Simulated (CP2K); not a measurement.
# InNH2Cl (SMILES [NH2][In][Cl]): UPBE/TZV2P-MOLOPT-PBE-GTH (core potential)

Aim: the vertical ionisation energy of InNH2Cl at UPBE/TZV2P-MOLOPT-PBE-GTH (core potential), from 2 runs. 

Program for the calculation: CP2K 2026.2.

## Step 1: The system as given

The species is InNH2Cl (5 atoms), meant as a doublet with charge 0. As SMILES, `[NH2][In][Cl]`. The shape is that of a PBE0-D4/def2-TZVP optimisation. This is one conformer, not always the lowest.

Bond lengths: N1–In2 2.072 Å, In2–Cl3 2.369 Å, N1–H4 1.015 Å, N1–H5 1.017 Å. Angles: N1–In2–Cl3 113.1°, In2–N1–H4 113.0°, In2–N1–H5 110.3°, H4–N1–H5 107.4°.

## Step 2: The energy at UPBE/TZV2P-MOLOPT-PBE-GTH (core potential)

Input file calc.inp:

```
&GLOBAL
  PROJECT calc
  RUN_TYPE ENERGY
  PRINT_LEVEL MEDIUM
&END GLOBAL

&FORCE_EVAL
  METHOD QS
  &DFT
    BASIS_SET_FILE_NAME BASIS_MOLOPT_UZH
    POTENTIAL_FILE_NAME POTENTIAL_UZH
    MULTIPLICITY 2
    SPIN_POLARIZED T
    # Quickstep
    &QS
      METHOD GPW
      EPS_DEFAULT 1.0E-10
    &END QS
    # plane-wave cutoff in Ry
    &MGRID
      CUTOFF 400
      REL_CUTOFF 50
      NGRIDS 4
    &END MGRID
    &POISSON
      PERIODIC NONE
      POISSON_SOLVER MULTIPOLE
    &END POISSON
    # self-consistent field
    &SCF
      SCF_GUESS ATOMIC
      EPS_SCF 1.0E-06
      MAX_SCF 50
      &OT
        MINIMIZER DIIS
        PRECONDITIONER FULL_ALL
      &END OT
      &OUTER_SCF
        EPS_SCF 1.0E-06
        MAX_SCF 5
      &END OUTER_SCF
    &END SCF
    &XC
      &XC_FUNCTIONAL PBE
      &END XC_FUNCTIONAL
    &END XC
    # extra output
    &PRINT
      &MOMENTS
        PERIODIC F
        REFERENCE COM
        MAX_MOMENT 1
      &END MOMENTS
      &MO_CUBES
        NLUMO 1
        NHOMO -1
        WRITE_CUBE F
      &END MO_CUBES
      &HIRSHFELD OFF
      &END HIRSHFELD
    &END PRINT
  &END DFT
  # atoms, cell and kinds
  &SUBSYS
    # vacuum box
    &CELL
      ABC 9.4 10.5 8.8
      PERIODIC NONE
    &END CELL
    &COORD
      N      4.361500     6.522450     3.775100
      In     4.092500     4.496050     4.115700
      Cl     5.895600     3.502350     5.287700
      H      3.504400     6.997650     3.512300
      H      4.716400     6.977050     4.612800
    &END COORD
    &KIND N
      BASIS_SET TZV2P-MOLOPT-PBE-GTH-q5
      POTENTIAL GTH-PBE-q5
    &END KIND
    &KIND In
      BASIS_SET TZV2P-MOLOPT-PBE-GTH-q13
      POTENTIAL GTH-PBE-q13
    &END KIND
    &KIND Cl
      BASIS_SET TZV2P-MOLOPT-PBE-GTH-q7
      POTENTIAL GTH-PBE-q7
    &END KIND
    &KIND H
      BASIS_SET TZV2P-MOLOPT-PBE-GTH-q1
      POTENTIAL GTH-PBE-q1
    &END KIND
  &END SUBSYS
&END FORCE_EVAL
```

Started as:

```bash
$ OMP_NUM_THREADS=1 cp2k.psmp -i calc.inp > calc.out 2>&1
```

What it wrote, cut to the lines that bear on the results:

```text
CP2K| version string:                                       CP2K version 2026.2
[...]
 GLOBAL| Method name                                                        CP2K
[...]
 GLOBAL| Run type                                                         ENERGY
[...]
 DFT| Spin unrestricted (spin-polarized) Kohn-Sham calculation               UKS
 DFT| Multiplicity                                                             2
[...]
 DFT| Charge                                                                   0
[...]
 FUNCTIONAL| PBE:
 QS| Method:                                                                 GPW
[...]
 QS| Density cutoff [a.u.]:                                                200.0
[...]
 QS| Relative density cutoff [a.u.]:                                        25.0
[...]
                             - Atoms:                                          5
[...]
                             - Spherical basis functions:                    127
[...]
 Number of electrons:                                                         14
[...]
     1 OT DIIS     0.15E+00    1.4     0.06777382       -80.8278927865 -8.08E+01
[...]
    48 OT DIIS     0.15E+00    1.5     0.00000098       -82.4203326986 -2.15E-09
  *** SCF run converged in    48 steps ***
[...]
  Overlap energy of the core charge distribution:               0.00000017511945
  Self energy of the core charge distribution:               -151.32405404191761
  Core Hamiltonian energy:                                     44.18019673059436
  Hartree energy:                                              38.27866531334787
  Exchange-correlation energy:                                -13.55514087570106
  Total energy:                                               -82.42033269855699
[...]
                     Mulliken Population Analysis
 #  Atom  Element  Kind  Atomic population (alpha,beta) Net charge  Spin moment
       1     N        1         2.808165     2.564313    -0.372478     0.243852
       2     In       2         6.511184     5.884599     0.604216     0.626585
       3     Cl       3         3.758870     3.642068    -0.400938     0.116802
       4     H        4         0.459547     0.458393     0.082060     0.001155
       5     H        4         0.462233     0.450627     0.087140     0.011605
 # Total charge and spin       14.000000    13.000000     0.000000     1.000000
[...]
  Dipole moment [Debye]
    X= -0.2781921E+01 Y=  0.1617575E+01 Z= -0.7494850E+00  Total=      3.3041429
[...]
 WARNING : did not converge in ot_eigensolver
 number of iterations          299  exceeded maximum
 current gradient / target gradient   3.0796362555355741E-005  /    1.0000000000000001E-005
[...]
 WARNING : did not converge in ot_eigensolver
 number of iterations          299  exceeded maximum
 current gradient / target gradient   9.6366040182968544E-005  /    1.0000000000000001E-005
[...]
 HOMO - LUMO gap [eV] :    2.026507
 ENERGY| Total FORCE_EVAL ( QS ) energy [hartree]            -82.420332698556990
[...]
```

Wall time 75 s (1 thread of Arm Neoverse V2, shared host); peak memory 0.89 GiB.

## Step 3: The singlet cation at the same level

Input file calc.inp:

```
&GLOBAL
  PROJECT_NAME calc
  RUN_TYPE ENERGY
  PRINT_LEVEL MEDIUM
&END GLOBAL

&FORCE_EVAL
  METHOD QS
  &DFT
    BASIS_SET_FILE_NAME BASIS_MOLOPT_UZH
    POTENTIAL_FILE_NAME POTENTIAL_UZH
    CHARGE 1
    &QS
      METHOD GPW
      EPS_DEFAULT 1.0E-10
    &END QS
    ! plane-wave cutoff in Ry
    &MGRID
      CUTOFF 400
      REL_CUTOFF 50
      NGRIDS 4
    &END MGRID
    ! cluster boundary conditions
    &POISSON
      PERIODIC NONE
      POISSON_SOLVER MULTIPOLE
    &END POISSON
    &SCF
      SCF_GUESS ATOMIC
      EPS_SCF 1.0E-06
      MAX_SCF 150
      ADDED_MOS 5
      &DIAGONALIZATION
        ALGORITHM STANDARD
      &END DIAGONALIZATION
      &MIXING
        METHOD BROYDEN_MIXING
        ALPHA 0.3
        NBUFFER 8
      &END MIXING
    &END SCF
    ! exchange and correlation
    &XC
      &XC_FUNCTIONAL PBE
      &END XC_FUNCTIONAL
    &END XC
    ! extra output
    &PRINT
      &MOMENTS
        PERIODIC F
        REFERENCE COM
        MAX_MOMENT 1
      &END MOMENTS
      &MO ON
        ENERGIES T
        OCCUPATION_NUMBERS T
        NDIGITS 6
        &EACH
          QS_SCF 0
        &END EACH
        ADD_LAST NUMERIC
      &END MO
      &HIRSHFELD OFF
      &END HIRSHFELD
    &END PRINT
  &END DFT
  &SUBSYS
    ! box in angstrom
    &CELL
      ABC 9.4 10.5 8.8
      PERIODIC NONE
    &END CELL
    &COORD
      N     -0.142600     0.808600    -0.493900
      In    -0.411600    -1.217800    -0.153300
      Cl     1.391500    -2.211500     1.018700
      H     -0.999700     1.283800    -0.756700
      H      0.212300     1.263200     0.343800
    &END COORD
    &TOPOLOGY
      &CENTER_COORDINATES
      &END CENTER_COORDINATES
    &END TOPOLOGY
    &KIND N
      BASIS_SET TZV2P-MOLOPT-PBE-GTH-q5
      POTENTIAL GTH-PBE-q5
    &END KIND
    &KIND In
      BASIS_SET TZV2P-MOLOPT-PBE-GTH-q13
      POTENTIAL GTH-PBE-q13
    &END KIND
    &KIND Cl
      BASIS_SET TZV2P-MOLOPT-PBE-GTH-q7
      POTENTIAL GTH-PBE-q7
    &END KIND
    &KIND H
      BASIS_SET TZV2P-MOLOPT-PBE-GTH-q1
      POTENTIAL GTH-PBE-q1
    &END KIND
  &END SUBSYS
&END FORCE_EVAL
```

Started as:

```bash
$ OMP_NUM_THREADS=1 cp2k.psmp -i calc.inp -o calc.out
```

What it wrote, cut to the lines that bear on the results:

```text
CP2K| version string:                                       CP2K version 2026.2
[...]
 GLOBAL| Method name                                                        CP2K
[...]
 GLOBAL| Run type                                                         ENERGY
[...]
 DFT| Spin restricted Kohn-Sham (RKS) calculation                            RKS
 DFT| Multiplicity                                                             1
[...]
 DFT| Charge                                                                   1
[...]
 FUNCTIONAL| PBE:
 QS| Method:                                                                 GPW
[...]
 QS| Density cutoff [a.u.]:                                                200.0
[...]
 QS| Relative density cutoff [a.u.]:                                        25.0
[...]
                             - Atoms:                                          5
[...]
                             - Spherical basis functions:                    127
[...]
 Number of electrons:                                                         26
[...]
     1 NoMix/Diag. 0.30E+00    0.9     1.38241879       -81.4977923477 -8.15E+01
[...]
    25 Broy./Diag. 0.30E+00    1.0     0.00000036       -82.1161634744  1.40E-06
  *** SCF run converged in    25 steps ***
[...]
  Overlap energy of the core charge distribution:               0.00000017511945
  Self energy of the core charge distribution:               -151.32405404191761
  Core Hamiltonian energy:                                     43.89053975941027
  Hartree energy:                                              38.58365973089729
  Exchange-correlation energy:                                -13.26630909788498
  Total energy:                                               -82.11616347437557
[...]
                     Mulliken Population Analysis
 #  Atom  Element  Kind  Atomic population                           Net charge
       1     N        1          5.269658                             -0.269658
       2     In       2         11.838680                              1.161320
       3     Cl       3          7.163556                             -0.163556
       4     H        4          0.868368                              0.131632
       5     H        4          0.859738                              0.140262
 # Total charge                             26.000000                  1.000000
[...]
 ENERGY| Total FORCE_EVAL ( QS ) energy [hartree]            -82.116163474375568
[...]
```

It took 26 s on 1 thread of Arm Neoverse V2, shared host; peak memory 1.2 GiB.

## Step 4: Outcome

At UPBE/TZV2P-MOLOPT-PBE-GTH (core potential):

| quantity | value |
| --- | --- |
| doublet InNH2Cl: total energy | -82.42033 Eh |
| doublet InNH2Cl: dipole moment | 3.30 D |
| doublet InNH2Cl: HOMO energy (highest over α and β) | -5.35 eV |
| doublet InNH2Cl: LUMO energy (lowest over α and β) | -4.40 eV |
| doublet InNH2Cl: ⟨S²⟩ | 0.754 |
| singlet cation: total energy | -82.11616 Eh |
| singlet cation: HOMO energy | -12.63 eV |
| singlet cation: LUMO energy | -11.21 eV |
| singlet cation: HOMO–LUMO gap | 1.42 eV |
| vertical ionisation energy (to the singlet cation) | 8.277 eV |

**Reading.** Removing an electron at fixed nuclei costs 8.28 eV (799 kJ/mol). Only the singlet of the ionised species was computed; a triplet could lie lower.
